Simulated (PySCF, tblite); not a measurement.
**C7H11FSe: geometry, infrared bands and NMR shifts**

Wanted: the infrared bands and NMR shifts of C7H11FSe (`C=C[C@@H]1C[Se]CC[C@H]1F`), by calculation.

The runs use tblite 0.8.0 and PySCF 2.14.0, with density-fitted response routines of our own; the level of theory stands in each step. All values are computed, except where a source is named. Atoms are numbered from 0 throughout.

## (1) The starting structure

20 atoms, charge 0, multiplicity 1; geometry from: force field or distance geometry start.

Bonds of the start (Å): C0–C1 1.33, C1–C2 1.53, C2–C3 1.55, C3–Se4 1.95, Se4–C5 1.95, C5–C6 1.52, C6–C7 1.53, C7–F8 1.39, C7–C2 1.54, C0–H9 1.10, C0–H10 1.08, C1–H11 1.09, C2–H12 1.12, C3–H13 1.11, C3–H14 1.12, C5–H15 1.12, C5–H16 1.10, C6–H17 1.11, C6–H18 1.11, C7–H19 1.11.

## (2) Geometry optimisation with GFN2-xTB

What the job is given:

```
{"job": {"kind": "relax", "xc": "GFN2-xTB", "basis": "xTB"}, "charge": 0, "multiplicity": 1}
C     -2.613200     0.053600    -0.912000
C     -2.098600     0.203500     0.300800
C     -0.593000     0.275100     0.561400
C     -0.005800     1.519900    -0.147400
Se     1.832100     1.813000     0.444800
C      2.381700     0.051700    -0.186900
C      1.589100    -1.040500     0.516800
C      0.110700    -1.021400     0.129600
F     -0.513600    -2.110700     0.728500
H     -3.703000     0.003500    -1.028200
H     -1.996300    -0.010300    -1.794900
H     -2.768000     0.257300     1.164500
H     -0.467400     0.404900     1.665100
H     -0.019800     1.392300    -1.246100
H     -0.596900     2.425700     0.127600
H      3.462600    -0.073300     0.059000
H      2.256800    -0.013200    -1.282200
H      1.690400    -0.939900     1.622300
H      2.018700    -2.025500     0.244300
H      0.028300    -1.155100    -0.970100
```

The run is started by

```console
OMP_NUM_THREADS=1 python probes_run.py task.json out
```

The driver reads the jobs from task.json and runs them one after another.

Standard output:

```text
step      E/eV     max force
  0    -774.82036    0.923
  1    -774.88706    0.414
  2    -774.91360    0.252
  3    -774.92095    0.248
  4    -774.92493    0.148
  5    -774.92745    0.112
  6    -774.93028    0.108
  7    -774.93201    0.114
  8    -774.93314    0.073
  9    -774.93366    0.050
 10    -774.93400    0.046
 11    -774.93428    0.057
 12    -774.93459    0.067
 13    -774.93492    0.055
 14    -774.93525    0.040
 15    -774.93555    0.038
 16    -774.93582    0.039
 17    -774.93610    0.038
 18    -774.93636    0.033
 19    -774.93657    0.034
 20    -774.93677    0.030
 21    -774.93698    0.034
 22    -774.93719    0.037
 23    -774.93736    0.028
 24    -774.93746    0.024
 25    -774.93755    0.021
 26    -774.93763    0.023
 27    -774.93770    0.019
 28    -774.93774    0.015
 29    -774.93776    0.016
 30    -774.93780    0.016
 31    -774.93784    0.020
 32    -774.93788    0.015
 33    -774.93791    0.012
 34    -774.93794    0.012
 35    -774.93797    0.016
 36    -774.93799    0.014
 37    -774.93801    0.012
 38    -774.93802    0.013
 39    -774.93804    0.011
 40    -774.93805    0.010
```

Hardware: 1 thread of Arm Neoverse V2, shared host.

Relaxation path: (not every step is listed)

| step | energy from step 0 (eV) | largest force (eV/Å) |
| --- | --- | --- |
| 0 | 0.0000 | 0.9232 |
| 1 | -0.0667 | 0.4138 |
| 2 | -0.0932 | 0.2517 |
| 3 | -0.1006 | 0.2479 |
| 4 | -0.1046 | 0.1481 |
| 5 | -0.1071 | 0.1124 |
| 6 | -0.1099 | 0.1080 |
| 7 | -0.1116 | 0.1142 |
| 8 | -0.1128 | 0.0730 |
| 10 | -0.1136 | 0.0460 |
| 12 | -0.1142 | 0.0674 |
| 14 | -0.1149 | 0.0402 |
| 16 | -0.1155 | 0.0385 |
| 18 | -0.1160 | 0.0334 |
| 20 | -0.1164 | 0.0304 |
| 22 | -0.1168 | 0.0366 |
| 24 | -0.1171 | 0.0238 |
| 26 | -0.1173 | 0.0232 |
| 28 | -0.1174 | 0.0149 |
| 30 | -0.1174 | 0.0161 |
| 32 | -0.1175 | 0.0153 |
| 34 | -0.1176 | 0.0121 |
| 35 | -0.1176 | 0.0157 |
| 36 | -0.1176 | 0.0141 |
| 37 | -0.1176 | 0.0121 |
| 38 | -0.1177 | 0.0127 |
| 39 | -0.1177 | 0.0110 |
| 40 | -0.1177 | 0.0099 |

Close pairs (by a distance rule), those that changed most:

| bond | before (Å) | after (Å) | change (Å) |
| --- | --- | --- | --- |
| C5–H15 | 1.116 | 1.090 | -0.025 |
| C3–H14 | 1.116 | 1.091 | -0.025 |
| C2–H12 | 1.118 | 1.095 | -0.023 |
| C2–C3 | 1.548 | 1.526 | -0.022 |
| C6–H17 | 1.115 | 1.093 | -0.022 |
| C0–H9 | 1.097 | 1.076 | -0.021 |
| C1–C2 | 1.530 | 1.510 | -0.020 |
| Se4–C5 | 1.950 | 1.967 | +0.017 |

The final coordinates are the input of the step that follows.

## (3) Infrared spectrum with GFN2-xTB

What the job is given:

```
{"job": {"kind": "ir", "xc": "GFN2-xTB", "basis": "xTB"}, "charge": 0, "multiplicity": 1}
C     -2.611997     0.051208    -0.907648
C     -2.084946     0.188586     0.294910
C     -0.604697     0.284787     0.575137
C     -0.033700     1.514631    -0.124634
Se     1.846923     1.828465     0.345667
C      2.413598     0.020532    -0.182958
C      1.587556    -1.038842     0.521108
C      0.115644    -0.991853     0.120762
F     -0.512739    -2.079919     0.701157
H     -3.676622    -0.013029    -1.050347
H     -2.014895    -0.008208    -1.802812
H     -2.729092     0.237972     1.160963
H     -0.452591     0.385362     1.654981
H     -0.090283     1.413865    -1.210043
H     -0.581274     2.409466     0.174528
H      3.467283    -0.063373     0.084165
H      2.313475    -0.051790    -1.268311
H      1.663064    -0.917832     1.604848
H      1.975911    -2.029799     0.268504
H      0.004236    -1.129553    -0.963012
```

Standard output:

```text
mode    cm-1     km/mol
  1      47.0      0.28
  2      83.9      3.71
  3     122.5      3.65
  4     181.8      0.97
  5     226.7      0.37
  6     230.6      0.76
  7     244.6      0.65
  8     312.6      0.14
  9     394.6      3.43
 10     412.6      4.35
 11     511.0      2.99
 12     528.4      6.46
 13     552.0     11.01
 14     620.6      3.99
 15     683.4      8.16
 16     775.3      1.19
 17     816.2     10.93
 18     881.5      3.89
 19     899.4      7.83
 20     975.8      1.47
 21     986.4      4.26
 22    1009.2     28.26
 23    1012.9     10.73
 24    1031.9     84.40
 25    1062.1      1.01
 26    1072.7      6.14
 27    1101.7      2.52
 28    1122.4      3.56
 29    1163.6      5.15
 30    1183.7      9.77
 31    1197.6     14.27
 32    1235.4     28.67
 33    1267.5      1.26
 34    1277.7      2.98
 35    1287.6      7.36
 36    1304.0     12.76
 37    1335.0     10.06
 38    1337.7     12.28
 39    1414.6      0.41
 40    1428.2      0.50
 41    1432.3      4.32
 42    1473.7      5.37
 43    1707.8      9.14
 44    2901.9     26.66
 45    2944.8      9.83
 46    2948.0     11.93
 47    2958.0     23.15
 48    2960.7     40.55
 49    2978.2     22.80
 50    2980.1     17.33
 51    2986.9     19.41
 52    3074.3     19.57
 53    3103.2     27.48
 54    3131.9     43.50
```

The strongest bands and the atoms that carry them (share of the mass-weighted mode):

| cm⁻¹ | km/mol | atoms |
| --- | --- | --- |
| 1009 | 28.3 | H15 23 %, C7 20 %, C6 10 % |
| 1032 | 84.4 | C7 45 %, F8 21 % |
| 1235 | 28.7 | H16 35 %, C5 14 %, H15 14 % |
| 2902 | 26.7 | H19 92 % |
| 2958 | 23.1 | H13 78 % |
| 2961 | 40.5 | H18 78 % |
| 3103 | 27.5 | H10 77 %, H9 17 % |
| 3132 | 43.5 | H9 75 %, H10 13 % |

## (4) Shielding tensors: PBE0/pcSseg-1

Same as in step 3 but for these lines:

```diff
@@ -1,2 +1,2 @@
-{"job": {"kind": "ir", "xc": "GFN2-xTB", "basis": "xTB"}, "charge": 0, "multiplicity": 1}
+{"job": {"kind": "nmr", "xc": "PBE0", "basis": "pcSseg-1"}, "charge": 0, "multiplicity": 1}
 C     -2.611997     0.051208    -0.907648
```

Level: GIAO PBE0/pcSseg-1 NMR shielding, non-relativistic, gas phase.

Standard output:

```text
coarse grid: 76088 points
cycle   1  E = -2773.6642800508  dE =  6.877e-02  |g| = 8.381e-01  |ddm| = 4.160e+00
cycle   2  E = -2773.6456143403  dE =  1.867e-02  |g| = 7.810e-01  |ddm| = 1.029e+00
cycle   3  E = -2773.7261697273  dE = -8.056e-02  |g| = 1.897e-01  |ddm| = 7.158e-01
cycle   4  E = -2773.7314759319  dE = -5.306e-03  |g| = 4.204e-02  |ddm| = 1.590e-01
cycle   5  E = -2773.7317453309  dE = -2.694e-04  |g| = 1.155e-02  |ddm| = 4.225e-02
cycle   6  E = -2773.7317793243  dE = -3.399e-05  |g| = 3.433e-03  |ddm| = 1.702e-02
cycle   7  E = -2773.7317822262  dE = -2.902e-06  |g| = 1.019e-03  |ddm| = 3.733e-03
final grid: 162232 points
cycle   8  E = -2773.7316821068  dE =  1.741e-07  |g| = 1.441e-03  |ddm| = 3.082e-03
cycle   9  E = -2773.7316812311  dE =  8.757e-07  |g| = 2.336e-03  |ddm| = 2.942e-03
cycle  10  E = -2773.7316826254  dE = -1.394e-06  |g| = 2.177e-04  |ddm| = 1.873e-03
cycle  11  E = -2773.7316826378  dE = -1.236e-08  |g| = 2.179e-05  |ddm| = 2.386e-04
cycle  12  E = -2773.7316826378  dE = -4.275e-11  |g| = 5.464e-06  |ddm| = 1.606e-05
converged SCF energy = -2773.7316826378

GIAO shielding tensors (ppm)
atom      isotropic    diamagn.    paramagn.     s11        s22        s33       span
  0 C       63.747     254.870    -191.122    -55.520     74.345    172.417    227.937
  1 C       35.749     254.391    -218.642    -90.875     41.946    156.175    247.051
  2 C      136.711     249.130    -112.419    126.245    138.119    145.767     19.522
  3 C      149.222     245.870     -96.649    126.246    148.371    173.048     46.801
  4 Se    1553.330    2997.186   -1443.856   1193.219   1597.245   1869.526    676.308
  5 C      155.087     247.640     -92.552    138.598    157.288    169.377     30.779
  6 C      146.223     247.119    -100.896    138.287    144.819    155.564     17.277
  7 C       86.050     242.351    -156.302     57.999     71.846    128.303     70.304
  8 F      370.516     474.357    -103.841    343.404    377.169    390.975     47.572
  9 H       26.086      27.732      -1.646     23.416     25.207     29.635      6.219
 10 H       26.204      32.421      -6.216     21.676     25.045     31.892     10.216
 11 H       24.868      30.343      -5.475     23.113     23.698     27.795      4.682
 12 H       29.255      32.542      -3.287     25.417     29.074     33.275      7.858
 13 H       28.947      30.706      -1.759     22.612     28.815     35.414     12.802
 14 H       29.276      29.929      -0.653     23.043     28.434     36.352     13.309
 15 H       29.217      28.381       0.836     22.906     26.789     37.955     15.049
 16 H       28.800      29.469      -0.669     23.179     27.375     35.847     12.668
 17 H       29.702      30.122      -0.420     26.856     27.981     34.270      7.415
 18 H       29.135      29.199      -0.064     24.125     27.489     35.792     11.666
 19 H       27.371      31.708      -4.337     25.129     27.708     29.275      4.145
```

It took 53 s on 1 thread of Arm Neoverse V2, shared host; peak memory 1.1 GiB.

Shifts follow as δ = σ(reference) − σ, with reference shieldings (ppm) from runs at the same level and on the same kind of geometry: ¹H TMS 31.72, ¹³C TMS 186.9, ¹⁹F CFCl3 170.9, ⁷⁷Se Me2Se 1758. The references are single molecules in the gas phase, so shifts against H2O, NH3, PH3, H3PO4 or CFCl3 are not on the usual liquid scales and can be off by tens of ppm.

| atoms | environment | σ (ppm) | δ (ppm) |
| --- | --- | --- | --- |
| C1 | alkene CH | 35.7 | 151.2 |
| C0 | terminal =CH2 carbon | 63.7 | 123.2 |
| C7 | sp3 CH bonded to F | 86.0 | 100.9 |
| C2 | allylic sp3 CH | 136.7 | 50.2 |
| C6 | sp3 CH2 in a ring | 146.2 | 40.7 |
| C3 | sp3 CH2 bonded to Se | 149.2 | 37.7 |
| C5 | sp3 CH2 bonded to Se | 155.1 | 31.8 |
| H11 | hydrogen on an alkene CH | 24.87 | 6.85 |
| H9 | hydrogen on a terminal =CH2 carbon | 26.09 | 5.63 |
| H10 | hydrogen on a terminal =CH2 carbon | 26.20 | 5.51 |
| H19 | hydrogen on an sp3 CH bonded to F | 27.37 | 4.35 |
| H16 | hydrogen on an sp3 CH2 bonded to Se | 28.80 | 2.92 |
| H13 | hydrogen on an sp3 CH2 bonded to Se | 28.95 | 2.77 |
| H18 | hydrogen on an sp3 CH2 in a ring | 29.14 | 2.58 |
| H15 | hydrogen on an sp3 CH2 bonded to Se | 29.22 | 2.50 |
| H12 | hydrogen on an allylic sp3 CH | 29.26 | 2.46 |
| H14 | hydrogen on an sp3 CH2 bonded to Se | 29.28 | 2.44 |
| H17 | hydrogen on an sp3 CH2 in a ring | 29.70 | 2.01 |
| Se4 | selenium bonded to 2 C, in a 6-membered ring | 1553 | 205 |
| F8 | fluorine on an sp3 carbon | 370.5 | -199.6 |

The run also stored atomic charges by several schemes (e):

| atoms | Mulliken | IAO | Hirshfeld | ESP fit |
| --- | --- | --- | --- | --- |
| C0 | -0.14 | -0.32 | -0.10 | -0.43 |
| C1 | -0.14 | -0.13 | -0.04 | -0.33 |
| C2 | -0.30 | -0.13 | -0.04 | 0.41 |
| C3 | -0.21 | -0.36 | -0.09 | -0.61 |
| Se4 | -0.10 | 0.10 | 0.02 | -0.12 |
| C5 | -0.29 | -0.37 | -0.08 | -0.37 |
| C6 | -0.17 | -0.27 | -0.09 | -0.12 |
| C7 | 0.24 | 0.19 | 0.06 | 0.24 |
| F8 | -0.33 | -0.33 | -0.12 | -0.29 |

Mayer bond orders: C0–C1 1.97, C1–C2 1.04, C2–C3 0.96, C3–Se4 1.02, Se4–C5 1.02, C5–C6 1.00, C6–C7 1.03, C7–F8 0.87, C7–C2 0.96.

Ring of atoms C2, C3, Se4, C5, C6, C7: NICS(0) -4.7, NICS(1) -2.8, NICS(1)zz 3.4 ppm (means of both faces).

## (5) Results

```
                                 quantity                                                                 value
strongest single infrared mode (GFN2-xTB)                                                  1032 cm⁻¹, 84 km/mol
             zero-point energy (GFN2-xTB)                                                        101.4 kcal/mol
   ¹³C shifts against TMS (PBE0/pcSseg-1)                       151.2, 123.2, 100.9, 50.2, 40.7, 37.7, 31.8 ppm
    ¹H shifts against TMS (PBE0/pcSseg-1)  6.85, 5.63, 5.51, 4.35, 2.92, 2.77, 2.58, 2.50, 2.46, 2.44, 2.01 ppm
⁷⁷Se shifts against Me2Se (PBE0/pcSseg-1)                                                               205 ppm
 ¹⁹F shifts against CFCl3 (PBE0/pcSseg-1)                                                            -199.6 ppm
```

**Reading.** The optimisation took 40 steps and gained 0.118 eV; among the close pairs (by a distance rule), C5–H15 changed most, from 1.116 to 1.090 Å. All 54 modes are real, so the xTB geometry is a minimum. GFN2-xTB is a fitted tight-binding method: band positions and strengths are rough. Its intensities can rank the bands wrongly. The most deshielded carbon is C1 (alkene CH), at 151.2 ppm: an sp2 carbon of a C=C bond. H11 (hydrogen on an alkene CH) lies farthest downfield among hydrogen, at 6.85 ppm; attached to an sp2 carbon and in the plane of the double bond. At PBE0/pcSseg-1: Shielding is most anisotropic at Se4 (span 676 ppm, paramagnetic term -1444 ppm). Spin-orbit coupling is left out, which matters for shieldings and couplings at and beside the heavy atoms.
